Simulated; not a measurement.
# ZnCd2S3: what a guessed cell relaxes into

The task: take a trial cell of ZnCd2S3 to zero force and stress.

Computed with an electronic-structure code (DFT PBE, scalar-relativistic, plane waves, PAW, unless a step's input says otherwise).

## Step 1: The system as given

The structure is hexagonal, space group P6_3mc (No. 186). Conventional cell: a = 3.975 Å, b = 3.975 Å, c = 19.508 Å, α = 90.00°, β = 90.00°, γ = 120.00°. Around Zn (site symmetry 3m) lie 4 S at 2.41 to 2.50 Å. Cd (site symmetry 3m) has 4 S at 2.41 to 2.50 Å as nearest neighbours. S (site symmetry 3m) is surrounded by 3 Cd at 2.41 Å and 1 Zn at 2.50 Å. S (site symmetry 3m) has 3 Zn at 2.41 Å and 1 Cd at 2.50 Å as nearest neighbours. S (site symmetry 3m) is surrounded by 4 Cd at 2.41 to 2.50 Å.

As a file:

```cif
data_structure
_symmetry_space_group_name_H-M 'P 1'
_symmetry_Int_Tables_number 1
_cell_length_a 3.9752
_cell_length_b 3.9752
_cell_length_c 19.5077
_cell_angle_alpha 90.000
_cell_angle_beta 90.000
_cell_angle_gamma 120.000
_cell_volume 266.96
loop_
_atom_site_label
_atom_site_type_symbol
_atom_site_fract_x
_atom_site_fract_y
_atom_site_fract_z
_atom_site_occupancy
Zn1 Zn 0.33333 0.66667 0.00000 1
Zn2 Zn 0.66667 0.33333 0.50000 1
Cd1 Cd 0.33333 0.66667 0.33333 1
Cd2 Cd 0.33333 0.66667 0.66667 1
Cd3 Cd 0.66667 0.33333 0.16667 1
Cd4 Cd 0.66667 0.33333 0.83333 1
S1 S 0.33333 0.66667 0.12833 1
S2 S 0.33333 0.66667 0.46167 1
S3 S 0.33333 0.66667 0.79500 1
S4 S 0.66667 0.33333 0.29500 1
S5 S 0.66667 0.33333 0.62833 1
S6 S 0.66667 0.33333 0.96167 1
```

The start is an ordering of an alloy on its end members' structure types: elements ordered on the sites of the ZnS type, Zn/Cd on Zn (P6_3mc, No. 186).

## Step 2: A first look at the guess

input.yaml

```yaml
crystal:
  lattice:
    - [3.97517869, 0.0, 0.0]
    - [-1.98758935, 3.44260573, 0.0]
    - [0.0, 0.0, 19.50768623]
  atoms:
    - { symbol: Zn, position: [0.33333333, 0.66666667, 0.0] }
    - { symbol: Zn, position: [0.66666667, 0.33333333, 0.5] }
    - { symbol: Cd, position: [0.33333333, 0.66666667, 0.33333333] }
    - { symbol: Cd, position: [0.33333333, 0.66666667, 0.66666667] }
    - { symbol: Cd, position: [0.66666667, 0.33333333, 0.16666667] }
    - { symbol: Cd, position: [0.66666667, 0.33333333, 0.83333333] }
    - { symbol: S, position: [0.33333333, 0.66666667, 0.12833333] }
    - { symbol: S, position: [0.33333333, 0.66666667, 0.46166666] }
    - { symbol: S, position: [0.33333333, 0.66666667, 0.795] }
    - { symbol: S, position: [0.66666667, 0.33333333, 0.295] }
    - { symbol: S, position: [0.66666667, 0.33333333, 0.62833333] }
    - { symbol: S, position: [0.66666667, 0.33333333, 0.96166666] }
basis:
  ecutwfc: 420
kpoints:
  mp_grid: { grid: [6, 6, 1] }
hamiltonian:
  xc: pbe
scf:
  occupations: { method: gaussian, width: 0.1 }
  lower_state_search: "off"
output:
  forces: true
  stress: true
  eigenvalues: true
```

The run is started by

```sh
$ dft run input.yaml --threads 1 --pin off --max-ram 2560MiB --backend cpu --events-out ev --progress --plain --runs-dir out
```

Output (excerpt; [...] marks lines left out):

```text
[...]
SCF converged after 8 iterations
Free energy (F): -45075.575600 eV
[...]
E sigma→0 (E₀):  -45075.575600 eV
Fermi energy:    7.942321 eV
[...]
--- Forces (eV/Å), atoms counted from 1 ---
  atom   1  Zn     0.00000000     0.00000000     0.29668673
  atom   2  Zn    -0.00000000    -0.00000000     0.29668673
  atom   3  Cd    -0.00000000    -0.00000000     0.42894963
  atom   4  Cd    -0.00000000     0.00000000     0.31771578
  atom   5  Cd     0.00000000     0.00000000     0.31771578
  atom   6  Cd     0.00000000     0.00000000     0.42894963
  atom   7  S      0.00000000     0.00000000    -1.52645444
  atom   8  S      0.00000000     0.00000000     0.90549358
[...]
--- Stress (GPa, compression-positive) ---
        7.410237       0.000000       0.000000
        0.000000       7.410237      -0.000000
        0.000000      -0.000000       4.171856
  P = ⅓ Tr σ = 6.3308 GPa (63.308 kbar)
--- Band table (eV; the first three rows and the last of 7) ---
[...]
```

Wall time 14 s (1 thread of Intel Xeon Platinum 8259CL at 2.50GHz (Skylake/Cascade Lake), shared host); peak memory 0.57 GiB.

The probe gives pressure 6.3 GPa, largest force 1.53 eV/Å, gap on this mesh 1.45 eV. A cheap, loose relaxation comes first.

[end of part 1 of 4]
